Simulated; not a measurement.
**CuAgO2: one contact scaled**

The task here is to estimate one member of a computed series from the others.

Program: an electronic-structure code. Level of theory: DFT PBEsol, with the methods named in each step. These are calculated values, not measurements.

4 further runs of the same task are left out: 4 that didn't finish. Runs told in other sessions of the task aren't counted.

**The starting structure**

The structure is monoclinic, space group C2/m (No. 12). The conventional cell has a = 6.076 Å, b = 2.809 Å, c = 5.873 Å, α = 90.00°, β = 107.99°, γ = 90.00°. Cu (site symmetry 2/m) has 4 O at 1.87 Å in its first shell of neighbours. Around Ag (site symmetry 2/m) lie 2 O at 2.21 Å. O (site symmetry m) has 2 Cu at 1.87 Å and 1 Ag at 2.21 Å in its first shell of neighbours.

Coordinates:

```xyz
4
Lattice="3.0378 -1.4044 0.0000 3.0378 1.4044 0.0000 -1.8135 0.0000 5.5858" Properties=species:S:1:pos:R:3 pbc="T T T"
Cu    2.1310    0.0000    2.7929
Ag    0.0000    0.0000    0.0000
O    -0.3824    0.0000    3.9045
O     4.6445    0.0000    1.6813
```

Atoms are numbered in the order of the input: Cu1, Ag2, O3, O4.

Set-up of the first run:

Input file input.yaml:

```yaml
crystal:
  lattice:
    - [3.0378, -1.4044, 0.0]
    - [3.0378, 1.4044, 0.0]
    - [-1.8135276788, 0.0, 5.5857763291]
  atoms:
    - { symbol: Cu, position: [0.5, 0.5, 0.5] }
    - { symbol: Ag, position: [0.0, 0.0, 0.0] }
    - { symbol: O, position: [0.1457, 0.1457, 0.699] }
    - { symbol: O, position: [0.8543, 0.8543, 0.301] }
kpoints:
  mp_grid: { grid: [10, 10, 5] }
scf:
  occupations: { method: fermi_dirac, width: 0.05 }
hamiltonian:
  xc: pbesol
  pseudopotentials: { kind: all_electron, lapw: { basis_error: 0.001 } }
output:
  forces: true
  stress: true
  eigenvalues: true
  populations: true
```

Started as:

```bash
> dft run input.yaml --threads 1 --pin off --max-ram 3072MiB --backend cpu --events-out ev --progress --plain --runs-dir out
```

Among the steps run: The bond as given, LAPW; Shortest bond scaled by 1, PAW; Shortest bond scaled by 1, crystal datasets; Shortest bond scaled by 0.95, PAW; Shortest bond scaled by 0.9, PAW; Shortest bond scaled by 0.8, PAW; Shortest bond scaled by 0.75, PAW; Shortest bond scaled by 0.75, PAW (source dft).

One of the session's tables, all rows but one given; the rest of the session is left out.

```
             method  length (Å)  force along the bond (eV/Å)  pressure (GPa)  largest force (eV/Å)
               LAPW       1.866                        0.040           -4.04                 0.409
                PAW       1.400                       22.639           29.04                23.351
                PAW       1.493                       13.657           15.42                14.321
                PAW       1.680                        4.169            0.75                 4.590
                PAW       1.773                            ?               ?                     ?
                PAW       1.866                        0.044           -4.02                 0.420
PAW (source dft)       1.400                       22.569           28.97                23.297
   crystal datasets       1.866                        0.040           -4.04                 0.409
```

Estimate the missing values for PAW, 1.773.

As computed: force along the bond (eV/Å): 1.712; pressure (GPa): -2.50; largest force (eV/Å): 1.931. In the column «force along the bond (eV/Å)» it lies between PAW, 1.866 (0.044) and PAW, 1.680 (4.169).

To keep in mind: Warnings in the runs' records: crystal datasets made, gradients without spin orbit.

Timing: 8 timed runs behind this (inputs of 4 atoms) took 13 s to 3.4 min of wall time each (median 60 s), on one thread of Arm Neoverse V1. The hosts were shared with other jobs. The program was a development build.
